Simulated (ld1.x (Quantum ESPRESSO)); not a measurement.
# Pseudopotential generation for astatine: TM, PBEsol

Aim: build the potential from the settings below, then test how well it stands in for the atom: other configurations, scattering, ghost states and the plane-wave cutoff that it needs.

The numbers are computed with ld1.x (Quantum ESPRESSO) 7.5 (PBEsol, fully relativistic, spin-unpolarised reference atom).

### Step 1. The design

The settings as typed:

- element: astatine (At, Z = 85)
- type: norm-conserving Troullier–Martins (Kleinman–Bylander form)
- frozen core: [Kr] 4d10 4f14
- valence charge: 25
- reference configuration: 5s2 5p6 5d10 6s2 6p5
- partial waves: 5p (bound): rc 1.15 bohr; 5d (bound): rc 1.70 bohr; 5s (bound): rc 1.10 bohr
- occupied shells without a wave: 6p, 6s
- local potential: the s channel
- core correction: a·sin(br)/r model core inside 0.65 bohr

An earlier all-electron run gives the scale for the radii.

All-electron outer shells of the reference configuration (PBEsol, scalar-relativistic, ld1.x):

```tsv
shell	level (eV)	outermost node (bohr)	outermost maximum (bohr)
4d	-488.49	0.18	0.37
4f	-194.53	–	0.33
5s	-186.52	0.43	0.74
5p	-116.78	0.46	0.81
5d	-39.60	0.49	0.97
6s	-19.43	0.93	1.70
6p	-6.69	1.07	2.16
```

### Step 2. Generation

Contents of At.in:

```
 &input
   title='At', zed=85., rel=2, dft='PBESOL', iswitch=3,
   config='[Xe] 4f14 5d10 6s2 6p5', rel_dist='average',
   nld=5, rlderiv=1.85, eminld=-16.0, emaxld=5.0, deld=0.04
 /
 &inputp
   pseudotype=2, tm=.true., lloc=0,
   nlcc=.true., rcore=0.65,
   file_pseudopw='At.UPF', file_wfcaegen='ae.wfc', file_wfcncgen='nc.wfc', file_beta='beta', file_chi='chi'
 /
3
5P  2  1   6.00   0.00  1.15  1.15  0.0
5D  3  2  10.00   0.00  1.70  1.70  0.0
5S  1  0   2.00   0.00  1.10  1.10  0.0
 &test
   configts(1)='5s2 5p6 5d10 6s2 6p5'
 /
```

On the command line:

```console
$ ld1.x < At.in > At.out
```

What the program wrote to At.out (without the banner and most projector matrices):

```text
     Program LD1 v.7.5
     --------------------------- All-electron run ----------------------------

     At
     dirac relativistic calculation

     atomic number is 85.00
     dft =PBESOL   lsd =0 sic =0 latt =0  beta=0.20 tr2=1.0E-14
     Exchange-correlation= PBESOL
                           (   1   4  10   8   0   0   0)
     mesh =1285 r(mesh) = 100.21809 a.u. xmin = -7.00 dx = 0.01250
     1 Ry =  13.60569312 eV, c = 137.03599908

     n l j   nl                  e(Ry)          e(Ha)          e(eV)
     Spin orbit split results
     1 0 0.5 1S 1( 2.00)     -7035.7478     -3517.8739    -95726.2254
     2 0 0.5 2S 1( 2.00)     -1274.2762      -637.1381    -17337.4104
     2 1 0.5 2P 1( 2.00)     -1225.2842      -612.6421    -16670.8403
     2 1 1.5 2P 1( 4.00)     -1034.2328      -517.1164    -14071.4545
     3 0 0.5 3S 1( 2.00)      -310.8274      -155.4137     -4229.0218
     3 1 0.5 3P 1( 2.00)      -288.6793      -144.3396     -3927.6816
     3 1 1.5 3P 1( 4.00)      -245.6128      -122.8064     -3341.7319
     4 0 0.5 4S 1( 2.00)       -73.1607       -36.5803      -995.4016
     4 1 0.5 4P 1( 2.00)       -63.4545       -31.7273      -863.3427
     4 1 1.5 4P 1( 4.00)       -52.6923       -26.3461      -716.9148
     3 2 1.5 3D 1( 4.00)      -209.6284      -104.8142     -2852.1397
     3 2 2.5 3D 1( 6.00)      -200.5730      -100.2865     -2728.9347
     5 0 0.5 5S 1( 2.00)       -13.6498        -6.8249      -185.7143
     5 1 0.5 5P 1( 2.00)       -10.1815        -5.0908      -138.5267
     5 1 1.5 5P 1( 4.00)        -7.9832        -3.9916      -108.6170
     4 2 1.5 4D 1( 4.00)       -36.9827       -18.4913      -503.1748
     4 2 2.5 4D 1( 6.00)       -34.9764       -17.4882      -475.8786
     4 3 2.5 4F 1( 6.00)       -14.4978        -7.2489      -197.2522
     4 3 3.5 4F 1( 8.00)       -14.0204        -7.0102      -190.7578
     5 2 1.5 5D 1( 4.00)        -3.0635        -1.5318       -41.6814
     5 2 2.5 5D 1( 6.00)        -2.7754        -1.3877       -37.7611
     6 0 0.5 6S 1( 2.00)        -1.4182        -0.7091       -19.2953
     6 1 0.5 6P 1( 1.67)        -0.6539        -0.3270        -8.8972
     6 1 1.5 6P 1( 3.33)        -0.4344        -0.2172        -5.9097
     Averaged results
     1 0     1S 1( 2.00)     -7035.7478     -3517.8739    -95726.2254
     2 0     2S 1( 2.00)     -1274.2762      -637.1381    -17337.4104
     2 1     2P 1( 6.00)     -1097.9166      -548.9583    -14937.9165
     3 0     3S 1( 2.00)      -310.8274      -155.4137     -4229.0218
     3 1     3P 1( 6.00)      -259.9683      -129.9841     -3537.0485
     4 0     4S 1( 2.00)       -73.1607       -36.5803      -995.4016
     4 1     4P 1( 6.00)       -56.2797       -28.1398      -765.7241
     3 2     3D 1(10.00)      -204.1952      -102.0976     -2778.2167
     5 0     5S 1( 2.00)       -13.6498        -6.8249      -185.7143
     5 1     5P 1( 6.00)        -8.7160        -4.3580      -118.5869
     4 2     4D 1(10.00)       -35.7789       -17.8895      -486.7971
     4 3     4F 1(14.00)       -14.2250        -7.1125      -193.5411
     5 2     5D 1(10.00)        -2.8906        -1.4453       -39.3293
     6 0     6S 1( 2.00)        -1.4182        -0.7091       -19.2953
     6 1     6P 1( 5.00)        -0.5075        -0.2538        -6.9055

     final scf error:  9.9E-15 reached in  28 iterations

     Etot =  -45843.334644 Ry,  -22921.667322 Ha, -623730.342899 eV

     Ekin =   54143.854583 Ry,   27071.927292 Ha,  736664.669956 eV
     Encl = -116685.501866 Ry,  -58342.750933 Ha,-1587587.130286 eV
     Eh   =   17517.676583 Ry,    8758.838291 Ha,  238340.131810 eV
     Exc  =    -819.363944 Ry,    -409.681972 Ha,  -11148.014379 eV

     normalization and overlap integrals

     s(1S/1S) =  1.000000  <r> =   0.0153  <r2> =    0.0003  r(max) =   0.0093
     s(2S/2S) =  1.000000  <r> =   0.0636  <r2> =    0.0049  r(max) =   0.0541
     s(2P/2P) =  1.000000  <r> =   0.0520  <r2> =    0.0034  r(max) =   0.0400
     s(2P/2P) =  1.000000  <r> =   0.0613  <r2> =    0.0046  r(max) =   0.0477
     s(3S/3S) =  1.000000  <r> =   0.1653  <r2> =    0.0314  r(max) =   0.1526
     s(3P/3P) =  1.000000  <r> =   0.1560  <r2> =    0.0284  r(max) =   0.1433
     s(3P/3P) =  1.000000  <r> =   0.1729  <r2> =    0.0347  r(max) =   0.1584
     s(4S/4S) =  1.000000  <r> =   0.3631  <r2> =    0.1490  r(max) =   0.3438
     s(4P/4P) =  1.000000  <r> =   0.3633  <r2> =    0.1503  r(max) =   0.3395
     s(4P/4P) =  1.000000  <r> =   0.3984  <r2> =    0.1804  r(max) =   0.3753
     s(3D/3D) =  1.000000  <r> =   0.1498  <r2> =    0.0263  r(max) =   0.1234
     s(3D/3D) =  1.000000  <r> =   0.1549  <r2> =    0.0280  r(max) =   0.1281
     s(5S/5S) =  1.000000  <r> =   0.7891  <r2> =    0.6971  r(max) =   0.7370
     s(5P/5P) =  1.000000  <r> =   0.8346  <r2> =    0.7840  r(max) =   0.7652
     s(5P/5P) =  1.000000  <r> =   0.9207  <r2> =    0.9542  r(max) =   0.8456
     s(4D/4D) =  1.000000  <r> =   0.4001  <r2> =    0.1848  r(max) =   0.3614
     s(4D/4D) =  1.000000  <r> =   0.4111  <r2> =    0.1949  r(max) =   0.3706
     s(4F/4F) =  1.000000  <r> =   0.4150  <r2> =    0.2045  r(max) =   0.3270
     s(4F/4F) =  1.000000  <r> =   0.4209  <r2> =    0.2103  r(max) =   0.3312
     s(5D/5D) =  1.000000  <r> =   1.1031  <r2> =    1.3974  r(max) =   0.9463
     s(5D/5D) =  1.000000  <r> =   1.1406  <r2> =    1.4956  r(max) =   0.9825
     s(6S/6S) =  1.000000  <r> =   1.9564  <r2> =    4.3169  r(max) =   1.7243
     s(6P/6P) =  1.000000  <r> =   2.3707  <r2> =    6.4397  r(max) =   1.9785
     s(6P/6P) =  1.000000  <r> =   2.7495  <r2> =    8.7097  r(max) =   2.2702

     ------------------------ End of All-electron run ------------------------

     --------------------- Generating NC pseudopotential ---------------------

      Generating local pot.: lloc=0, matching radius rcloc =   1.1000

      Computing core charge for nlcc:

       r > 0.65 : true rho core
       r < 0.65 : rho core = a sin(br)/r    a=  70.96  b=   4.14

      Integrated core pseudo-charge :  21.07

     Fully relativistic calculation: |psi|^2

     Wfc 5P LC norm =  0.99925177 SC norm =  0.00074819 missing  0.00000004

     Wfc 5P LC norm =  0.99936957 SC norm =  0.00063014 missing  0.00000029

     Wfc 5D LC norm =  0.99955845 SC norm =  0.00044136 missing  0.00000019

     Wfc 5D LC norm =  0.99958465 SC norm =  0.00041256 missing  0.00000278

      Wfc   5P  rcut= 1.142  Using Troullier-Martins method

      Wfc   5P  rcut= 1.142  Using Troullier-Martins method

      Wfc   5D  rcut= 1.703  Using Troullier-Martins method

      Wfc   5D  rcut= 1.703  Using Troullier-Martins method

     ------------------- End of pseudopotential generation -------------------

     [... the all-electron block is printed once more ...]


     Computing logarithmic derivative in   1.84710

       Warning: n=3, l=2 expected 0 nodes, found 1
       Setting wfc to zero for this iteration
       (This warning will only be printed once per wavefunction)

     Computing logarithmic derivative in   1.84710
     Computing the partial wave expansion
       no projector for channel:   0
     R is outside the sphere for l=    1 j= 0.50
     R is outside the sphere for l=    1 j= 1.50
     R is outside the sphere for l=    2 j= 1.50
     R is outside the sphere for l=    2 j= 2.50

     ---------------------- Testing the pseudopotential ----------------------

     At
     dirac relativistic calculation

     atomic number is 85.00   valence charge is 25.00
     dft =PBESOL   lsd =0 sic =0 latt =0  beta=0.20 tr2=1.0E-14
     mesh =1285 r(mesh) = 100.21809 xmin = -7.00 dx = 0.01250

     n l  j  nl             e AE (Ry)       e PS (Ry)    De AE-PS (Ry)
     1 0 0.5 5S   1( 2.00)      -13.64975      -13.64978        0.00002
     2 1 0.5 5P   1( 2.00)      -10.18152      -10.18154        0.00002
     2 1 1.5 5P   1( 4.00)       -7.98320       -7.98332        0.00012
     3 2 1.5 5D   1( 4.00)       -3.06353       -3.06353        0.00000
     3 2 2.5 5D   1( 6.00)       -2.77539       -2.77540        0.00001
     2 0 0.5 6S   1( 2.00)       -1.41818       -1.65596        0.23779  !
     3 1 0.5 6P   1( 1.67)       -0.65394       -0.74516        0.09123  !
     3 1 1.5 6P   1( 3.33)       -0.43435       -0.45594        0.02159  !

     eps = 1.8E-15  iter = 19

     Etot =  -45843.334644 Ry,  -22921.667322 Ha, -623730.342899 eV
     Etotps =  -589.196854 Ry,    -294.598427 Ha,   -8016.431584 eV

     Ekin =     159.416427 Ry,      79.708214 Ha,    2168.970986 eV
     Encl =   -1091.591251 Ry,    -545.795625 Ha,  -14851.855571 eV
     Ehrt =     432.058176 Ry,     216.029088 Ha,    5878.450951 eV
     Ecxc =    -101.226875 Ry,     -50.613438 Ha,   -1377.261800 eV
     (Ecc =     -51.161987 Ry,     -25.580993 Ha,    -696.094288 eV)
     Epseu=      12.146669 Ry,       6.073334 Ha,     165.263850 eV

     ---------------------- End of pseudopotential test ----------------------
```

Run time: 2 s. Hardware: 1 thread, shared host. (Generation and the later configuration tests together.)

(Continued in part 2 of 2.)
